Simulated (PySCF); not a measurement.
# C₈H₁₂: a tour of settings, part 2 of 3

PySCF 2.14.0. Atoms count from 0.

## Step 3: Spin-spin couplings: PW91/def2-SVPD

What the job is given:

```
{"job": {"kind": "j", "xc": "PW91", "basis": "def2-SVPD"}, "charge": 0, "multiplicity": 1}
C     -3.402906    -2.059277     0.271611
C     -2.712489    -0.936529     0.102124
C     -1.386417    -0.882699    -0.468719
C     -0.711500     0.250170    -0.657566
C      0.659751     0.345649    -1.236491
C      1.646634     0.989330    -0.246307
C      1.879292     0.102790     0.934629
C      3.058099    -0.375765     1.283922
H     -3.002169    -3.016869    -0.017844
H     -4.389968    -2.063620     0.700758
H     -3.140164     0.012761     0.399357
H     -0.944450    -1.830193    -0.750248
H     -1.160583     1.193786    -0.370555
H      1.022464    -0.645096    -1.517301
H      0.623963     0.965334    -2.138094
H      2.593014     1.188413    -0.752471
H      1.231286     1.943347     0.091909
H      0.991955    -0.151648     1.500173
H      3.952525    -0.136963     0.730846
H      3.186516    -1.019666     2.137229
```

Level: PW91/def2-SVPD indirect spin-spin coupling, non-relativistic, gas phase.

The log of the run:

```text
coarse grid: 16128 points
cycle   1  E = -311.4598682428  dE =  5.796e-01  |g| = 6.335e-01  |ddm| = 9.083e+00
cycle   2  E = -311.3437326092  dE =  1.161e-01  |g| = 8.976e-01  |ddm| = 3.399e+00
cycle   3  E = -311.5804482462  dE = -2.367e-01  |g| = 8.225e-02  |ddm| = 2.093e+00
cycle   4  E = -311.5811240535  dE = -6.758e-04  |g| = 6.669e-02  |ddm| = 3.211e-01
cycle   5  E = -311.5822636269  dE = -1.140e-03  |g| = 1.495e-02  |ddm| = 1.156e-01
cycle   6  E = -311.5823146878  dE = -5.106e-05  |g| = 6.493e-03  |ddm| = 4.480e-02
cycle   7  E = -311.5823244547  dE = -9.767e-06  |g| = 2.955e-03  |ddm| = 1.626e-02
final grid: 154128 points
cycle   8  E = -311.6537352050  dE = -5.647e-05  |g| = 1.508e-02  |ddm| = 3.638e-01
cycle   9  E = -311.6534687993  dE =  2.664e-04  |g| = 3.322e-02  |ddm| = 8.417e-02
cycle  10  E = -311.6537788699  dE = -3.101e-04  |g| = 8.711e-03  |ddm| = 6.591e-02
cycle  11  E = -311.6538015260  dE = -2.266e-05  |g| = 4.644e-04  |ddm| = 1.471e-02
cycle  12  E = -311.6538015628  dE = -3.680e-08  |g| = 2.715e-04  |ddm| = 1.827e-03
cycle  13  E = -311.6538015811  dE = -1.822e-08  |g| = 9.510e-05  |ddm| = 7.337e-04
cycle  14  E = -311.6538015835  dE = -2.389e-09  |g| = 2.514e-05  |ddm| = 1.975e-04
cycle  15  E = -311.6538015836  dE = -1.512e-10  |g| = 7.485e-06  |ddm| = 6.822e-05
converged SCF energy = -311.6538015836

Indirect spin-spin couplings (Hz)
  i      j    bonds     total        FC       PSO       DSO        SD
  0 C    1 C    1    166.640   174.679    -8.182     0.142         -
  0 C    2 C    2     -3.006    -2.969     0.004    -0.041         -
  0 C    3 C    3     15.934    15.459     0.558    -0.083         -
  0 C    4 C    4     -0.933    -0.964     0.078    -0.048         -
  0 C    5 C    5      2.487     2.490     0.033    -0.036         -
  0 C    8 H    1    194.197   193.255     0.319     0.624         -
  0 C    9 H    1    194.637   193.694     0.359     0.584         -
  0 C   10 H    2     -3.457    -1.775    -1.140    -0.541         -
  0 C   11 H    3      5.677     5.920    -0.217    -0.027         -
  0 C   12 H    4     -2.049    -2.081     0.312    -0.279         -
  0 C   14 H    5      3.223     3.295     0.132    -0.204         -
  1 C    2 C    1    117.204   119.713    -2.736     0.227         -
  1 C    3 C    2     -2.539    -2.523     0.000    -0.017         -
  1 C    4 C    3     10.715    10.714     0.052    -0.052         -
  1 C    5 C    4     -2.331    -2.330     0.029    -0.030         -
  1 C    8 H    2     -6.190    -4.352    -1.321    -0.517         -
  1 C    9 H    2     -4.034    -2.300    -1.197    -0.538         -
  1 C   10 H    1    189.301   188.250     0.156     0.895         -
  1 C   11 H    2      1.407     2.064    -0.407    -0.249         -
  1 C   12 H    3      9.306     9.413    -0.196     0.089         -
  1 C   13 H    4     -0.356    -0.311     0.139    -0.184         -
  1 C   14 H    4     -2.957    -2.881     0.139    -0.215         -
  2 C    3 C    1    168.947   176.796    -8.056     0.207         -
  2 C    4 C    2      0.872     1.210    -0.322    -0.016         -
  2 C    5 C    3      6.934     6.914     0.053    -0.034         -
  2 C    6 C    4     -0.154    -0.169    -0.007     0.023         -
  2 C    7 C    5      0.171     0.176     0.018    -0.023         -
  2 C    8 H    3     10.040    10.173    -0.167     0.034         -
  2 C    9 H    3     15.009    15.245     0.238    -0.473         -
  2 C   10 H    2      1.382     2.036    -0.410    -0.244         -
  2 C   11 H    1    189.026   187.867     0.166     0.992         -
  2 C   12 H    2     -3.418    -1.734    -1.315    -0.369         -
  2 C   13 H    3      6.325     6.572    -0.377     0.130         -
  2 C   14 H    3      8.702     8.882     0.135    -0.315         -
  2 C   15 H    4      0.779     0.831     0.244    -0.297         -
  2 C   16 H    4     -0.269    -0.223     0.147    -0.193         -
  2 C   17 H    5      0.586     0.452    -0.145     0.279         -
  3 C    4 C    1     89.991    91.170    -1.409     0.231         -
  3 C    5 C    2     -6.350    -6.153    -0.236     0.039         -
  3 C    6 C    3      2.252     2.254    -0.049     0.047         -
  3 C    7 C    4     -0.185    -0.173     0.028    -0.041         -
  3 C    8 H    4     -2.209    -2.261     0.307    -0.255         -
  3 C    9 H    4     -1.270    -1.267     0.303    -0.306         -
  3 C   10 H    3      5.390     5.600    -0.273     0.064         -
  3 C   11 H    2     -3.378    -1.705    -1.304    -0.370         -
  3 C   12 H    1    187.721   186.667     0.069     0.985         -
  3 C   13 H    2     -6.564    -6.220    -0.261    -0.084         -
  3 C   14 H    2    -12.042   -11.924    -0.055    -0.063         -
  3 C   15 H    3     10.139    10.272     0.238    -0.371         -
  3 C   16 H    3      4.463     4.440    -0.144     0.167         -
  4 C    5 C    1     64.099    63.961    -0.084     0.222         -
  4 C    6 C    2     -5.472    -5.321    -0.189     0.038         -
  4 C    7 C    3      7.170     7.103     0.113    -0.046         -
  4 C    8 H    5      0.494     0.510     0.093    -0.109         -
  4 C    9 H    5      0.739     0.787     0.160    -0.208         -
  4 C   10 H    4     -0.535    -0.484     0.144    -0.195         -
  4 C   11 H    3      7.735     7.845    -0.184     0.074         -
  4 C   12 H    2      1.615     1.870    -0.075    -0.179         -
  4 C   13 H    1    158.769   157.140     0.677     0.952         -
  4 C   14 H    1    156.831   155.093     0.832     0.906         -
  4 C   15 H    2     -4.524    -4.513     0.075    -0.087         -
  4 C   16 H    2     -7.767    -7.823     0.130    -0.073         -
  4 C   17 H    3      2.849     2.856    -0.051     0.044         -
  4 C   18 H    4     -1.779    -1.749     0.095    -0.125         -
  4 C   19 H    4     -1.724    -1.666     0.195    -0.253         -
  5 C    6 C    1     89.268    90.302    -1.257     0.223         -
  5 C    7 C    2      0.930     1.252    -0.279    -0.043         -
  5 C    8 H    6     -0.881    -0.853     0.083    -0.111         -
  5 C    9 H    6     -0.953    -0.914     0.111    -0.151         -
  5 C   10 H    5      0.318     0.337     0.069    -0.088         -
  5 C   11 H    4     -1.407    -1.370     0.083    -0.119         -
  5 C   12 H    3      3.287     3.266    -0.033     0.054         -
  5 C   13 H    2     -5.583    -5.630     0.114    -0.067         -
  5 C   14 H    2     -7.630    -7.643     0.093    -0.081         -
  5 C   15 H    1    159.460   157.813     0.733     0.915         -
  5 C   16 H    1    157.099   155.377     0.796     0.926         -
  5 C   17 H    2      2.202     2.422    -0.042    -0.178         -
  5 C   18 H    3      9.428     9.555    -0.137     0.010         -
  5 C   19 H    3     13.504    13.731     0.244    -0.471         -
  6 C    7 C    1    176.637   185.004    -8.513     0.146         -
  6 C   13 H    3      3.684     3.558    -0.032     0.158         -
  6 C   14 H    3      9.427     9.560     0.255    -0.387         -
  6 C   15 H    2     -6.807    -6.434    -0.249    -0.124         -
  6 C   16 H    2    -10.616   -10.516    -0.028    -0.072         -
  6 C   17 H    1    189.519   188.562     0.024     0.932         -
  6 C   18 H    2     -6.648    -4.732    -1.405    -0.511         -
  6 C   19 H    2     -4.150    -2.318    -1.295    -0.537         -
  7 C   13 H    4     -0.310    -0.317     0.025    -0.019         -
  7 C   14 H    4      0.352     0.412     0.251    -0.311         -
  7 C   15 H    3      7.122     7.397    -0.296     0.020         -
  7 C   16 H    3      7.996     8.215     0.167    -0.386         -
  7 C   17 H    2     -2.169    -0.453    -1.192    -0.524         -
  7 C   18 H    1    190.961   189.948     0.364     0.649         -
  7 C   19 H    1    194.317   193.317     0.390     0.610         -
  8 H    9 H    2     -3.373    -2.638     2.816    -3.551         -
  8 H   10 H    3     11.846    13.296     1.862    -3.312         -
  8 H   12 H    5      0.371     0.700     0.864    -1.193         -
  8 H   14 H    6     -1.276    -1.109     0.459    -0.626         -
  8 H   15 H    7     -0.189    -0.041     0.427    -0.575         -
  9 H   10 H    3      7.743     8.161     0.277    -0.694         -
  9 H   11 H    4     -1.051    -0.473     1.111    -1.689         -
  9 H   12 H    5      0.516     0.728     0.619    -0.831         -
  9 H   13 H    6     -0.180     0.023     0.550    -0.753         -
  9 H   14 H    6     -1.395    -1.174     0.567    -0.788         -
  9 H   15 H    7     -0.223    -0.033     0.520    -0.711         -
  9 H   18 H    9     -0.169    -0.023     0.386    -0.532         -
 10 H   11 H    3      6.717     7.790     1.862    -2.934         -
 10 H   13 H    5     -0.243     0.056     0.763    -1.061         -
 10 H   14 H    5      0.259     0.427     0.509    -0.677         -
 10 H   15 H    6     -0.181     0.018     0.594    -0.794         -
 10 H   18 H    8     -0.151     0.007     0.438    -0.595         -
 11 H   12 H    3     10.519    11.908     1.699    -3.089         -
 11 H   13 H    4      0.225    -0.282    -1.393     1.900         -
 11 H   14 H    4     -2.086    -1.790     0.714    -1.010         -
 11 H   15 H    5     -0.196     0.016     0.639    -0.852         -
 11 H   16 H    5     -0.274     0.013     0.797    -1.084         -
 11 H   17 H    6      0.256     0.075    -0.437     0.618         -
 12 H   13 H    3      7.425     8.335     1.829    -2.739         -
 12 H   14 H    3      3.288     3.350     0.367    -0.429         -
 12 H   15 H    4     -0.471    -0.120     0.991    -1.343         -
 12 H   16 H    4      0.315    -0.135    -1.075     1.525         -
 12 H   17 H    5      0.195     0.048    -0.318     0.465         -
 12 H   18 H    6     -0.177     0.059     0.669    -0.905         -
 12 H   19 H    6     -0.184     0.028     0.585    -0.798         -
 13 H   14 H    2    -12.309   -11.953     1.691    -2.047         -
 13 H   15 H    3      1.582     1.654     0.318    -0.389         -
 13 H   16 H    3      8.708     9.487     1.908    -2.687         -
 14 H   15 H    3      3.560     3.509     0.048     0.003         -
 14 H   16 H    3      2.024     2.090     0.354    -0.420         -
 14 H   17 H    4     -0.730    -0.283     1.197    -1.645         -
 14 H   18 H    5     -0.311    -0.136     0.554    -0.729         -
 14 H   19 H    5     -0.267     0.082     0.950    -1.298         -
 15 H   16 H    2    -12.347   -11.985     1.723    -2.085         -
 15 H   17 H    3      7.537     8.469     1.872    -2.804         -
 15 H   19 H    4     -0.547     0.034     1.097    -1.679         -
 16 H   17 H    3      2.664     2.728     0.367    -0.431         -
 16 H   18 H    4     -2.229    -1.892     0.785    -1.123         -
 16 H   19 H    4     -2.276    -1.778     1.126    -1.624         -
 17 H   18 H    3     12.126    13.571     1.800    -3.245         -
 17 H   19 H    3      7.775     8.201     0.189    -0.616         -
 18 H   19 H    2     -2.848    -2.115     2.747    -3.480         -
```

Wall time 55 s (1 thread of Intel Xeon Platinum 8488C, shared host); peak memory 0.84 GiB.

This basis has no tight s functions, so the Fermi-contact terms are rough.

In short: J(C0,H9) 194.6 Hz, J(C7,H19) 194.3 Hz, J(C0,H8) 194.2 Hz (means over like pairs).

[end of part 2 of 3]
